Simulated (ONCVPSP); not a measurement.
**Pseudopotential generation for Te: ONCV, PBE**

Task: generate the file, and judge it by its errors in other configurations, its logarithmic derivatives, its ghosts and its cutoff.

Method: ONCVPSP 4.0.1.1 (patched build), PBE, scalar-relativistic.

## (1) Starting point

The settings as typed:

```json
{
 "element": "tellurium (Te, Z = 52)",
 "type": "optimised norm-conserving Vanderbilt (ONCV)",
 "frozen core": "[Ar] 3d10",
 "valence charge": "24",
 "reference configuration": "4s2 4p6 4d10 5s2 5p4",
 "partial waves": "4s+5s: rc 1.45 bohr, ncon 4, nbas 7, qcut 6.4 1/bohr, 2 projectors; 4p+5p: rc 1.15 bohr, ncon 4, nbas 8, qcut 13 1/bohr, 2 projectors; 4d: rc 0.90 bohr, ncon 4, nbas 7, qcut 12.2 1/bohr, local; f scattering state at 0.35 Ha: rc 1.35 bohr, ncon 4, nbas 8, qcut 7.9 1/bohr, 2 projectors, debl 1.7 Ha",
 "local potential": "the d channel",
 "core correction": "polynomial model core, fcfact 0.75"
}
```

## (2) Generating the potential

Te.dat

```
# ATOM AND REFERENCE CONFIGURATION
# atsym  z   nc   nv     iexc    psfile
  Te 52.00    6    5        4      upf
#
#   n    l    f
    1    0    2.00
    2    0    2.00
    2    1    6.00
    3    0    2.00
    3    1    6.00
    3    2   10.00
    4    0    2.00
    4    1    6.00
    4    2   10.00
    5    0    2.00
    5    1    4.00
#
# PSEUDOPOTENTIAL AND OPTIMIZATION
# lmax
    3
#
#   l,   rc,      ep,       ncon, nbas, qcut
    0    1.45    0.00    4    7    6.40
    1    1.15    0.00    4    8   13.00
    2    0.90    0.00    4    7   12.20
    3    1.35    0.35    4    8    7.90
#
# LOCAL POTENTIAL
# lloc, lpopt,  rc(5),   dvloc0
    2    5    0.90    0.00
#
# VANDERBILT-KLEINMAN-BYLANDER PROJECTORs
# l, nproj, debl
    0    2    3.30
    1    2    1.10
    2    0    3.60
    3    2    1.70
#
# MODEL CORE CHARGE
# icmod, fcfact, rcfact
    1    0.75    0.00
#
# LOG DERIVATIVE ANALYSIS
# epsh1, epsh2, depsh
   -8.00    5.00    0.04
#
# OUTPUT GRID
# rlmax, drl
    6.00    0.01
#
# TEST CONFIGURATIONS
# ncnf
    4
# nvcnf
#   n    l    f
    5
    4    0    2.00
    4    1    6.00
    4    2   10.00
    5    0    2.00
    5    1    3.00
#
    5
    4    0    2.00
    4    1    6.00
    4    2   10.00
    5    0    2.00
    5    1    2.00
#
    5
    4    0    2.00
    4    1    6.00
    4    2   10.00
    5    0    2.00
    5    1    1.00
#
    5
    4    0    2.00
    4    1    6.00
    4    2   10.00
    5    0    2.00
    5    1    0.00
#
```

Run with:

```bash
$ oncvpsp.x < Te.dat > Te.out
```

What the program wrote to Te.out (without the consistency checks and plot data):

```text
ONCVPSP  (Optimized Norm-Conservinng Vanderbilt PSeudopotential)
scalar-relativistic version 4.0.1.1, modified

#   n    l    f        energy (Ha)
    1    0    2.00    -1.1623554E+03
    2    0    2.00    -1.7824669E+02
    2    1    6.00    -1.6000618E+02
    3    0    2.00    -3.5471808E+01
    3    1    6.00    -2.9543182E+01
    3    2   10.00    -2.0581524E+01
    4    0    2.00    -6.0411404E+00
    4    1    6.00    -4.2044566E+00
    4    2   10.00    -1.5307180E+00
    5    0    2.00    -5.5523108E-01
    5    1    4.00    -2.1877984E-01

Reference configufation results
  iterations    25
  all-electron total energy (Ha)   -6.79448158D+03

Begin loop to  construct optimized pseudo wave functions
and semi-local pseudopoentials for all angular momenta

Calculating optimized projector #   1

 for l=   0

    Fraction of norm inside rc  0.986892
    Optimizing pswf for qcut=   6.41 a_B^-1,  ecut=  20.56 Ha
    Residual kinetic energy error=  1.67D-04 Ha

    Energy error per electron        Cutoff
         Ha          eV             Ha
         0.01000     0.27211       10.40
         0.00100     0.02721       13.03
         0.00010     0.00272       33.17
         0.00001     0.00027       61.72

Calculating optimized projector #   2

 for l=   0

    Fraction of norm inside rc  0.170694
    Optimizing pswf for qcut=   6.41 a_B^-1,  ecut=  20.56 Ha
    Residual kinetic energy error=  1.27D-03 Ha

    Energy error per electron        Cutoff
         Ha          eV             Ha
         0.01000     0.27211        9.49
         0.00100     0.02721       22.01
         0.00010     0.00272       71.78
         0.00001     0.00027       85.38

Calculating optimized projector #   1

 for l=   1

    Fraction of norm inside rc  0.874748
    Optimizing pswf for qcut=  13.00 a_B^-1,  ecut=  84.50 Ha
    Residual kinetic energy error=  2.81D-07 Ha

    Energy error per electron        Cutoff
         Ha          eV             Ha
         0.01000     0.27211       41.35
         0.00100     0.02721       55.97
         0.00010     0.00272       66.00
         0.00001     0.00027       74.03

Calculating optimized projector #   2

 for l=   1

    Fraction of norm inside rc  0.037938
    Optimizing pswf for qcut=  13.00 a_B^-1,  ecut=  84.50 Ha
    Residual kinetic energy error=  1.91D-07 Ha

    Energy error per electron        Cutoff
         Ha          eV             Ha
         0.01000     0.27211       17.72
         0.00100     0.02721       46.85
         0.00010     0.00272       61.40
         0.00001     0.00027       71.61

Calculating optimized projector #   1

 for l=   2

    Fraction of norm inside rc  0.477459
    Optimizing pswf for qcut=  12.21 a_B^-1,  ecut=  74.48 Ha
    Residual kinetic energy error=  2.21D-05 Ha

    Energy error per electron        Cutoff
         Ha          eV             Ha
         0.01000     0.27211       43.48
         0.00100     0.02721       55.71
         0.00010     0.00272       66.80
         0.00001     0.00027      105.23

   Wellstate for l =  3  n =  4
     eigenvalue =   0.3500
     asymptotic potential =   0.8500
     half-point radius =  8.1932

   Wellstate for l =  3  n =  5
     eigenvalue =   2.0500
     asymptotic potential =   2.5500
     half-point radius =  2.9186

Calculating optimized projector #   1

 for l=   3

    Fraction of norm inside rc  0.008872
    Optimizing pswf for qcut=   7.91 a_B^-1,  ecut=  31.28 Ha
    Residual kinetic energy error=  3.94D-04 Ha

    Energy error per electron        Cutoff
         Ha          eV             Ha
         0.01000     0.27211       15.46
         0.00100     0.02721       27.16
         0.00010     0.00272       72.70
         0.00001     0.00027      140.89

Calculating optimized projector #   2

 for l=   3

    Fraction of norm inside rc  0.288815
    Optimizing pswf for qcut=   7.91 a_B^-1,  ecut=  31.28 Ha
    Residual kinetic energy error=  6.67D-02 Ha

    Energy error per electron        Cutoff
         Ha          eV             Ha
         0.01000     0.27211       39.53
         0.00100     0.02721       89.62
         0.00010     0.00272      142.26
         0.00001     0.00027      197.47

Construct Vanderbilt / Kleinmman-Bylander projectors

B matrix Hermiticity error, ll=   0
   1   2    1.2625E-03

  Orthonormal projector coefficients  1.2735E+01  2.8351E+00

B matrix Hermiticity error, ll=   1
   1   2    6.6942E-04

  Orthonormal projector coefficients  1.2105E+01  1.5992E+00

B matrix Hermiticity error, ll=   3
   1   2    3.2748E-05

  Orthonormal projector coefficients -1.6750E+01 -5.1172E+00

Model core correction analysis
  based on d2Exc/dn_idn_j

d2excae - all-electron derivatives

   -3.656223D-02   -3.352960D-02   -2.625076D-02   -2.577654D-03
   -1.508444D-03
   -3.354850D-02   -3.180907D-02   -2.609973D-02   -2.464092D-03
   -1.297581D-03
   -2.637666D-02   -2.624970D-02   -2.397906D-02   -2.620131D-03
   -9.982321D-04
   -3.040735D-03   -3.200353D-03   -3.852216D-03   -1.608397D-03
   -4.245638D-04
   -1.744758D-03   -1.682488D-03   -1.688455D-03   -6.512033D-04
   -2.043496D-04

d2excps - pseudofunction derivatives with no core correction

   -5.932805D-02   -3.532999D-02   -2.627246D-02   -5.947634D-03
   -1.989898D-03
   -3.535025D-02   -3.472304D-02   -2.861371D-02   -2.599381D-03
   -1.552727D-03
   -2.639853D-02   -2.876368D-02   -2.585532D-02   -2.575844D-03
   -1.189832D-03
   -6.413635D-03   -3.335372D-03   -3.808145D-03   -2.041696D-03
   -4.512609D-04
   -2.226249D-03   -1.937466D-03   -1.880130D-03   -6.779223D-04
   -2.260958D-04

rms 2nd derivative error    4.787706E-03

Polynomial model core charge

d2excps - pseudofunction derivatives with core correction

   -3.018436D-02   -2.890273D-02   -2.322189D-02   -2.144410D-03
   -1.378535D-03
   -2.892142D-02   -3.214673D-02   -2.724076D-02   -1.829917D-03
   -1.291116D-03
   -2.334756D-02   -2.739067D-02   -2.512594D-02   -2.215988D-03
   -1.041270D-03
   -2.607210D-03   -2.565821D-03   -3.448165D-03   -1.541012D-03
   -3.803580D-04
   -1.614681D-03   -1.675809D-03   -1.731499D-03   -6.069969D-04
   -2.022091D-04

rms 2nd derivative error    2.072976E-03

Pseudoatom total energy -269.278213

Diagnostic tests using Vanderbilt-Kleinman-Bylander pseudopotentials
  1 or more projectors used as specified by nproj input data

   l    rcore       rmatch      e in        delta e   norm test  slope test

   0   1.4565997   1.5008252  -6.0411404   0.0000079   1.0003293   1.0002869
   0   1.4565997   1.5008252  -0.5552311   0.0000047   1.0000546   1.0000383

   1   1.1535036   1.1885265  -4.2044566  -0.0000039   1.0002682   1.0002929
   1   1.1535036   1.1885265  -0.2187798   0.0000234   1.0001448   1.0001171

   2   0.9026134   0.9300187  -1.5307180   0.0000070   1.0000082   1.0000309

   3   1.3557027   1.3968647   0.3500000   0.0000341   1.0001260   1.0001260
   3   1.3557027   1.3968647   2.0500000   0.0000078   1.0002997   1.0002997

 Testing for bound ghosts
   n   l    E NL Schr. Eq   E Basis Diag.   E Cutoff

   1   0       -6.041133       -6.041095     90.39
   2   0       -0.555226       -0.537897     90.39

   2   1       -4.204460       -4.204451    228.38
   3   1       -0.218756       -0.002252    228.38

 Testing for highly-localized positive-energy ghosts
       l    <radius>/rc     E Basis Diag.   E Cutoff

Test configuration 0

   n   l     f        eae           eps        diff
   1   0  2.0000-1162.35542702
   2   0  2.0000 -178.24669001
   2   1  6.0000 -160.00617970
   3   0  2.0000  -35.47180848
   3   1  6.0000  -29.54318162
   3   2 10.0000  -20.58152409
   4   0  2.0000   -6.04114043   -6.04113257    7.86D-06
   4   1  6.0000   -4.20445660   -4.20446047   -3.87D-06
   4   2 10.0000   -1.53071796   -1.53071095    7.01D-06
   5   0  2.0000   -0.55523108   -0.55522635    4.73D-06
   5   1  4.0000   -0.21877984   -0.21875645    2.34D-05

    Total energies and differences
      AE_ref= -6.79448158D+03  AE_tst= -6.79448158D+03  dif=  0.00D+00
      PS_ref= -2.69278213D+02  PS_tst= -2.69278213D+02  dif= -1.14D-13
      PSP excitation error=  1.14D-13

Test configuration 1

   n   l     f        eae           eps        diff
   1   0  2.0000-1162.69189848
   2   0  2.0000 -178.58157394
   2   1  6.0000 -160.34125294
   3   0  2.0000  -35.80595409
   3   1  6.0000  -29.87734254
   3   2 10.0000  -20.91568308
   4   0  2.0000   -6.37386034   -6.37373866    1.22D-04
   4   1  6.0000   -4.53702394   -4.53696019    6.37D-05
   4   2 10.0000   -1.86233163   -1.86229302    3.86D-05
   5   0  2.0000   -0.86152193   -0.86149352    2.84D-05
   5   1  3.0000   -0.50283714   -0.50280067    3.65D-05

    Total energies and differences
      AE_ref= -6.79448158D+03  AE_tst= -6.79412405D+03  dif=  3.58D-01
      PS_ref= -2.69278213D+02  PS_tst= -2.68920618D+02  dif=  3.58D-01
      PSP excitation error= -6.34D-05

Test configuration 2

   n   l     f        eae           eps        diff
   1   0  2.0000-1163.08063762
   2   0  2.0000 -178.96723614
   2   1  6.0000 -160.72726474
   3   0  2.0000  -36.19016583
   3   1  6.0000  -30.26158127
   3   2 10.0000  -21.29992836
   4   0  2.0000   -6.75512185   -6.75504147    8.04D-05
   4   1  6.0000   -4.91791573   -4.91775985    1.56D-04
   4   2 10.0000   -2.24124864   -2.24114314    1.05D-04
   5   0  2.0000   -1.20225398   -1.20220862    4.54D-05
   5   1  2.0000   -0.81967105   -0.81961396    5.71D-05

    Total energies and differences
      AE_ref= -6.79448158D+03  AE_tst= -6.79346532D+03  dif=  1.02D+00
      PS_ref= -2.69278213D+02  PS_tst= -2.68261759D+02  dif=  1.02D+00
      PSP excitation error= -1.90D-04

Test configuration 3

   n   l     f        eae           eps        diff
   1   0  2.0000-1163.51337061
   2   0  2.0000 -179.39520717
   2   1  6.0000 -161.15576470
   3   0  2.0000  -36.61586663
   3   1  6.0000  -30.68732196
   3   2 10.0000  -21.72568818
   4   0  2.0000   -7.17609758   -7.17626107   -1.63D-04
   4   1  6.0000   -5.33824560   -5.33796729    2.78D-04
   4   2 10.0000   -2.65840698   -2.65818611    2.21D-04
   5   0  2.0000   -1.56894548   -1.56889567    4.98D-05
   5   1  1.0000   -1.16154976   -1.16145942    9.03D-05

    Total energies and differences
      AE_ref= -6.79448158D+03  AE_tst= -6.79247682D+03  dif=  2.00D+00
      PS_ref= -2.69278213D+02  PS_tst= -2.67273076D+02  dif=  2.01D+00
      PSP excitation error= -3.79D-04

Test configuration 4

   n   l     f        eae           eps        diff
   1   0  2.0000-1163.98523178
   2   0  2.0000 -179.86045214
   2   1  6.0000 -161.62173375
   3   0  2.0000  -37.07794824
   3   1  6.0000  -31.14945733
   3   2 10.0000  -22.18785613
   4   0  2.0000   -7.63149325   -7.63213088   -6.38D-04
   4   1  6.0000   -5.79264661   -5.79220849    4.38D-04
   4   2 10.0000   -3.10824576   -3.10784861    3.97D-04
   5   0  2.0000   -1.95649499   -1.95646207    3.29D-05

    Total energies and differences
      AE_ref= -6.79448158D+03  AE_tst= -6.79113606D+03  dif=  3.35D+00
      PS_ref= -2.69278213D+02  PS_tst= -2.65932074D+02  dif=  3.35D+00
      PSP excitation error= -6.20D-04
```

Run time: 6.5 s. Hardware: 1 thread of Neoverse-N1, shared host.

All-electron and pseudo partial waves u(r) = r·R(r), from the program's wave files:

| r (bohr) | 4s AE | 4s PS | 4p AE | 4p PS |
| --- | --- | --- | --- | --- |
| 0.072 | 0.4895 | 0.2158 | 0.4463 | 0.0232 |
| 0.145 | -0.0829 | 0.4265 | -0.2324 | 0.0939 |
| 0.217 | -0.7142 | 0.6185 | -0.6898 | 0.2091 |
| 0.290 | -0.6455 | 0.7901 | -0.5801 | 0.3671 |
| 0.362 | -0.1561 | 0.9309 | -0.1524 | 0.5522 |
| 0.435 | 0.4210 | 1.0402 | 0.3469 | 0.7517 |
| 0.507 | 0.8836 | 1.1131 | 0.7627 | 0.9379 |
| 0.580 | 1.1850 | 1.1514 | 1.0555 | 1.0932 |
| 0.652 | 1.3249 | 1.1558 | 1.2167 | 1.1961 |
| 0.725 | 1.3438 | 1.1301 | 1.2740 | 1.2414 |
| 0.798 | 1.2794 | 1.0785 | 1.2535 | 1.2292 |
| 0.870 | 1.1682 | 1.0072 | 1.1833 | 1.1705 |
| 0.942 | 1.0347 | 0.9210 | 1.0845 | 1.0796 |
| 1.015 | 0.8940 | 0.8234 | 0.9707 | 0.9695 |
| 1.088 | 0.7589 | 0.7209 | 0.8541 | 0.8538 |
| 1.160 | 0.6369 | 0.6197 | 0.7431 | 0.7429 |
| 1.232 | 0.5289 | 0.5228 | 0.6399 | 0.6397 |
| 1.305 | 0.4342 | 0.4328 | 0.5452 | 0.5451 |
| 1.378 | 0.3538 | 0.3536 | 0.4614 | 0.4613 |
| 1.450 | 0.2875 | 0.2874 | 0.3892 | 0.3891 |
| 1.522 | 0.2325 | 0.2324 | 0.3268 | 0.3268 |
| 1.595 | 0.1866 | 0.1866 | 0.2727 | 0.2727 |
| 1.668 | 0.1494 | 0.1493 | 0.2269 | 0.2268 |
| 1.740 | 0.1195 | 0.1195 | 0.1886 | 0.1886 |
| 1.812 | 0.0954 | 0.0954 | 0.1565 | 0.1565 |
| 1.885 | 0.0757 | 0.0757 | 0.1293 | 0.1292 |

Densities times 4π (e/bohr³); a dash where the program caps the true core:

| r (bohr) | pseudo valence | true core | model core |
| --- | --- | --- | --- |
| 0.072 | 21.25 | – | 918.6 |
| 0.217 | 27.06 | – | 731.4 |
| 0.362 | 41.82 | 353.6 | 303.7 |
| 0.507 | 54.64 | 53.13 | 53.13 |
| 0.652 | 52.16 | 6.582 | 6.582 |
| 0.798 | 37.63 | 0.7557 | 0.7557 |
| 0.942 | 22.57 | 0.08854 | 0.08854 |
| 1.088 | 12.27 | 0.01027 | 0.01027 |
| 1.232 | 6.724 | 0.001262 | 0.001262 |
| 1.378 | 3.888 | 0.0001534 | 0.0001534 |
| 1.522 | 2.484 | 1.97e-05 | 1.97e-05 |
| 1.668 | 1.726 | 2.522e-06 | 2.522e-06 |
| 1.812 | 1.287 | 3.504e-07 | 3.504e-07 |

## (3) Transferability, from the output's test configurations

The tests as a table, with energies relative to 4s2 4p6 4d10 5s2 5p4.

```tsv
valence configuration	charge	ΔE all-electron (eV)	error AE − PS (meV)
4s2 4p6 4d10 5s2 5p3	+1	9.729	-1.7
4s2 4p6 4d10 5s2 5p2	+2	27.654	-5.2
4s2 4p6 4d10 5s2 5p1	+3	54.552	-10
4s2 4p6 4d10 5s2 5p0	+4	91.036	-17
```

## (4) Does it scatter like the atom?

Taken from the files of the generation run. The phase is arctan(r·R′/R) of the radial function R, unwrapped, with energies in Ha. A pole is an energy at which the radial function vanishes at the test radius. The pseudo phase is shifted by a multiple of π to meet the all-electron one at the reference energy. Levels narrower than the energy grid can be missing from the poles. The last column is the largest difference on the grid between −0.5 and +0.5 Ha.

| channel | radius (bohr) | reference (Ha) | poles AE | poles PS | window around the reference with phases within 0.05 rad (Ha) | largest difference near zero (rad) |
| --- | --- | --- | --- | --- | --- | --- |
| s | 1.47 | -0.56 | -5.83 | -5.83 | the whole range | 0.001 |
| p | 1.17 | -0.22 | -2.53 | -2.53 | the whole range | 0.000 |
| d | 0.91 | -1.53 | none | none | the whole range | 0.001 |
| f | 1.37 | 0.35 | 2.93 | 2.93 | the whole range | 0.000 |

Phases (rad) along the scan:

| E (Ha) | s AE | s PS | f AE | f PS |
| --- | --- | --- | --- | --- |
| -7.96 | 1.275 | 1.275 | 1.360 | 1.359 |
| -7.24 | 1.196 | 1.196 | 1.348 | 1.348 |
| -6.52 | 0.710 | 0.709 | 1.335 | 1.335 |
| -5.80 | -1.584 | -1.584 | 1.319 | 1.319 |
| -5.08 | -1.755 | -1.755 | 1.300 | 1.300 |
| -4.36 | -1.830 | -1.831 | 1.276 | 1.275 |
| -3.64 | -1.899 | -1.899 | 1.245 | 1.244 |
| -2.92 | -1.984 | -1.984 | 1.203 | 1.202 |
| -2.20 | -2.111 | -2.112 | 1.142 | 1.141 |
| -1.48 | -2.339 | -2.339 | 1.044 | 1.044 |
| -0.76 | -2.800 | -2.800 | 0.864 | 0.864 |
| -0.04 | -3.529 | -3.529 | 0.447 | 0.447 |
| 0.68 | -4.056 | -4.058 | -0.443 | -0.443 |
| 1.40 | -4.314 | -4.318 | -1.115 | -1.115 |
| 2.12 | -4.453 | -4.457 | -1.400 | -1.400 |
| 2.84 | -4.538 | -4.545 | -1.555 | -1.555 |
| 3.56 | -4.596 | -4.606 | -1.673 | -1.673 |
| 4.28 | -4.640 | -4.655 | -1.796 | -1.798 |
| 5.00 | -4.676 | -4.700 | -1.976 | -1.983 |

## (5) Plane-wave cutoff and ghosts

Read off the output, the cutoffs (Ha) at which the residual kinetic energy of the hardest occupied pseudo-wave falls to 1 and 0.1 mHa per electron: 56 Ha and 72 Ha.

The program's own ghost test: no bound ghost flagged; no localised positive-energy state flagged.

Cutoff (Ha) at which the first wave of each channel reaches a given error (Ha per electron):

| error | s | p | d | f |
| --- | --- | --- | --- | --- |
| 1.0e-02 | 10.4 | 41.4 | 43.5 | 15.5 |
| 3.2e-03 | 11.7 | 49.4 | 49.7 | 22.1 |
| 1.0e-03 | 13.0 | 56.0 | 55.7 | 27.2 |
| 3.2e-04 | 14.7 | 61.5 | 61.3 | 32.6 |
| 1.0e-04 | 33.2 | 66.0 | 66.8 | 72.7 |
| 3.2e-05 | 55.4 | 70.3 | 71.9 | 127.4 |
| 1.0e-05 | 61.7 | 74.0 | 105.2 | 140.9 |

## (6) Results

| quantity | value |
| --- | --- |
| cutoffs for 1 and 0.1 mHa per electron, occupied waves | 56 Ha and 72 Ha |
| bound ghosts | none found |
| GHOST(+) flags | none at low energy |
| largest test error (AE − PS) | -17 meV, for 4s2 4p6 4d10 5s2 5p0 |
| largest phase difference near zero energy, channels read | 0.001 rad |
| rms error of d²Exc/dn², without and with the model core | 4.79 and 2.07 mHa |

The worst unpolarised test, 4s2 4p6 4d10 5s2 5p0, is off by 17 meV on 91.0 eV; by total energies transferability rates as good. By its cutoff, 56 Ha for the looser tolerance, it is hard. The program's ghost test flags no bound state. Near zero energy the phases of the channels with partial waves agree within 0.001 rad. All of this concerns the isolated atom, not yet a solid.
